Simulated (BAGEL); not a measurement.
# ZnNH2Cl (SMILES [NH2][Zn][Cl]): B3LYP/cc-pVDZ (density fitting with qzvpp-jkfit)

Aim: the energy change on altering one bond length of ZnNH2Cl at B3LYP/cc-pVDZ (density fitting with qzvpp-jkfit), from 2 runs. 

The results are computed with BAGEL 1.2.2.

2 further runs of the same task are left out: 2 set aside as unsound or not needed. Runs told in other sessions of the task aren't counted.

## Step 1: The system as given

ZnNH2Cl: 5 atoms, total charge 0, spin state singlet. SMILES: `[NH2][Zn][Cl]`. The coordinates come from a PBE0-D4/def2-TZVP relaxation.

Bond lengths: N1–Zn2 1.813 Å, Zn2–Cl3 2.093 Å, N1–H4 1.011 Å, N1–H5 1.011 Å. Angles: N1–Zn2–Cl3 175.4°, Zn2–N1–H4 115.8°, Zn2–N1–H5 115.8°, H4–N1–H5 107.8°.

## Step 2: A single-point energy at B3LYP/cc-pVDZ (density fitting with qzvpp-jkfit)

Input file input.json:

```json
{ "bagel": [

{
  "title": "molecule",
  "basis": "cc-pvdz.json",
  "df_basis": "qzvpp-jkfit",
  "angstrom": true,
  "geometry": [
    { "atom": "N", "xyz": [   -0.451600,    0.758700,   -0.381600 ] },
    { "atom": "Zn", "xyz": [    0.607000,   -0.573400,    0.244100 ] },
    { "atom": "Cl", "xyz": [    1.962100,   -2.022300,    0.911400 ] },
    { "atom": "H", "xyz": [   -1.081100,    0.504400,   -1.130800 ] },
    { "atom": "H", "xyz": [   -0.986600,    1.258800,    0.315400 ] }
  ]
},
{
  "title": "ks",
  "xc_func": "b3lyp"
},
{
  "title": "print",
  "file": "orbitals.molden",
  "orbitals": true
}

]}
```

The basis set cc-pVDZ is read from a file made from the Basis Set Exchange's data (not shown).

Command:

```bash
$ BAGEL_NUM_THREADS=1 BAGEL input.json > input.out
```

Output:

```text
* using 1 threads per process

  ===============================================================
  ===============================================================

  *** Geometry ***

  { "atom" : "N", "xyz" : [     -0.853400,      1.433735,     -0.721119 ] },
  { "atom" : "Zn", "xyz" : [      1.147064,     -1.083569,      0.461282 ] },
  { "atom" : "Cl", "xyz" : [      3.707832,     -3.821593,      1.722296 ] },
  { "atom" : "H", "xyz" : [     -2.042983,      0.953178,     -2.136902 ] },
  { "atom" : "H", "xyz" : [     -1.864404,      2.378787,      0.596020 ] },

  Number of auxiliary basis functions:      505

  Since a DF basis is specified, we compute 2- and 3-index integrals:
    o Being stored without compression. Storage requirement is 0.029 GB

  Number of basis functions:       85
  Number of electrons      :       56

    * METHOD: MOLECULE                             0.23

  *** Kohn-Sham DFT ***

    * Removing 7343 points whose weight is below 1.00e-10
    * Grid points: 67187

  === Nuclear Repulsion ===
   231.1366816905

       - DIIS with orbital gradients will be used.

  === KS iteration (b3lyp / cc-pvdz.json) ===
      0      -2071.91910040          0.17237861           0.27
      1      -2074.62837159          0.22186686           0.26
      2      -1850.76145894          0.16721458           0.31
      3      -2057.62330918          0.17591288           0.26
      4      -2242.55393858          0.21342503           0.27
      5      -2251.53346758          0.20469490           0.27
      6      -2242.69716377          0.21277515           0.27
      7      -2245.84376352          0.23351942           0.28
      8      -2010.16588784          0.24368985           0.26
      9      -2273.71308116          0.20919812           0.26
     10      -2280.41405327          0.14921214           0.27
     11      -2295.50428044          0.02130737           0.29
     12      -2294.98335841          0.04352413           0.27
     13      -2295.67926372          0.01175867           0.27
     14      -2295.69255819          0.00835399           0.26
     15      -2295.72083623          0.00228758           0.26
     16      -2295.72569321          0.00073250           0.27
     17      -2295.72609801          0.00016932           0.26
     18      -2295.72611078          0.00002175           0.26
     19      -2295.72611100          0.00001583           0.26
     20      -2295.72611103          0.00001163           0.28
     21      -2295.72611107          0.00000152           0.27
     22      -2295.72611107          0.00000031           0.26
     23      -2295.72611107          0.00000014           0.26
     24      -2295.72611107          0.00000005           0.27
     25      -2295.72611107          0.00000001           0.26
     26      -2295.72611107          0.00000001           0.25
    * SCF iteration converged.

    * Permanent dipole moment:
           (    0.899391,    -0.440511,     0.171069) a.u.

    * METHOD: KS                                   7.57

    * METHOD: PRINT                                0.01

  ===============================================================
```

Wall time 8.1 s (1 thread of Intel Xeon 6975P-C (Granite Rapids), shared host); peak memory 0.32 GiB.

## Step 3: The distorted shape

Input file calc.json:

```json
{ "bagel" : [

{
  "title" : "molecule",
  "basis" : "cc-pvdz.json",
  "df_basis" : "qzvpp-jkfit",
  "angstrom" : true,
  "geometry" : [
    { "atom" : "N", "xyz" : [   -0.654853,    0.976023,   -0.481689 ] },
    { "atom" : "Zn", "xyz" : [    0.403747,   -0.356077,    0.144011 ] },
    { "atom" : "Cl", "xyz" : [    1.962100,   -2.022300,    0.911400 ] },
    { "atom" : "H", "xyz" : [   -1.284353,    0.721723,   -1.230889 ] },
    { "atom" : "H", "xyz" : [   -1.189853,    1.476123,    0.215311 ] }
  ]
},
{ "title" : "ks", "xc_func" : "b3lyp" },
{ "title" : "print", "file" : "orbitals.molden", "orbitals" : true }

]}
```

The basis set cc-pVDZ is read from a file made from the Basis Set Exchange's data (not shown).

Command:

```bash
$ BAGEL_NUM_THREADS=1 BAGEL calc.json > calc.out
```

Output:

```text
* using 1 threads per process

  ===============================================================
  ===============================================================

  *** Geometry ***

  { "atom" : "N", "xyz" : [     -1.237493,      1.844416,     -0.910260 ] },
  { "atom" : "Zn", "xyz" : [      0.762971,     -0.672888,      0.272141 ] },
  { "atom" : "Cl", "xyz" : [      3.707832,     -3.821593,      1.722296 ] },
  { "atom" : "H", "xyz" : [     -2.427075,      1.363859,     -2.326043 ] },
  { "atom" : "H", "xyz" : [     -2.248496,      2.789468,      0.406879 ] },

  Number of auxiliary basis functions:      505

  Since a DF basis is specified, we compute 2- and 3-index integrals:
    o Being stored without compression. Storage requirement is 0.029 GB

  Number of basis functions:       85
  Number of electrons      :       56

    * METHOD: MOLECULE                             0.29

  *** Kohn-Sham DFT ***

    * Removing 7137 points whose weight is below 1.00e-10
    * Grid points: 67393

  === Nuclear Repulsion ===
   212.8565882550

       - DIIS with orbital gradients will be used.

  === KS iteration (b3lyp / cc-pvdz.json) ===
      0      -2069.04117639          0.16747634           0.29
      1      -2066.95468933          0.20015871           0.28
      2      -1843.36405649          0.18935405           0.31
      3      -2197.19699634          0.21138445           0.26
      4      -2258.68900970          0.27245529           0.27
      5      -2254.44519792          0.23401786           0.27
      6      -2272.61152946          0.21908806           0.26
      7      -2116.59965035          0.23776356           0.27
      8      -2149.13590425          0.20199830           0.27
      9      -2293.90421280          0.07152425           0.26
     10      -2289.79100427          0.16345926           0.27
     11      -2295.31913955          0.02374866           0.29
     12      -2295.67268717          0.01087960           0.27
     13      -2295.68018447          0.00751091           0.27
     14      -2295.70951832          0.00113440           0.27
     15      -2295.70989899          0.00050898           0.27
     16      -2295.70999988          0.00003327           0.27
     17      -2295.71000036          0.00000903           0.26
     18      -2295.71000034          0.00001210           0.26
     19      -2295.71000043          0.00000344           0.26
     20      -2295.71000044          0.00000045           0.27
     21      -2295.71000044          0.00000020           0.26
     22      -2295.71000044          0.00000006           0.27
     23      -2295.71000044          0.00000002           0.27
     24      -2295.71000044          0.00000000           0.26
    * SCF iteration converged.

    * Permanent dipole moment:
           (    1.228240,    -0.803331,     0.338859) a.u.

    * METHOD: KS                                   7.11

    * METHOD: PRINT                                0.01

  ===============================================================
```

It took 7.8 s on 1 thread of Intel Xeon 6975P-C (Granite Rapids), shared host; peak memory 0.32 GiB.

## Step 4: Summary of results

Level: B3LYP/cc-pVDZ (density fitting with qzvpp-jkfit).

```
                                                           quantity           value
                                          first shape: total energy  -2295.72611 Eh
                                         first shape: dipole moment          2.58 D
                                           first shape: HOMO energy        -6.91 eV
                                           first shape: LUMO energy        -1.19 eV
                                         first shape: HOMO–LUMO gap         5.72 eV
                                      distorted shape: total energy  -2295.71000 Eh
                                     distorted shape: dipole moment          3.83 D
                                       distorted shape: HOMO energy        -7.24 eV
                                       distorted shape: LUMO energy        -2.05 eV
                                     distorted shape: HOMO–LUMO gap         5.19 eV
energy change with the Zn2–Cl3 bond stretched from 2.093 to 2.407 Å        0.438 eV
```

**Reading.** With the Zn2–Cl3 bond stretched from 2.093 to 2.407 Å the energy rises by 0.44 eV (42.3 kJ/mol). The first shape isn't relaxed at this level, so the change isn't measured from a minimum.
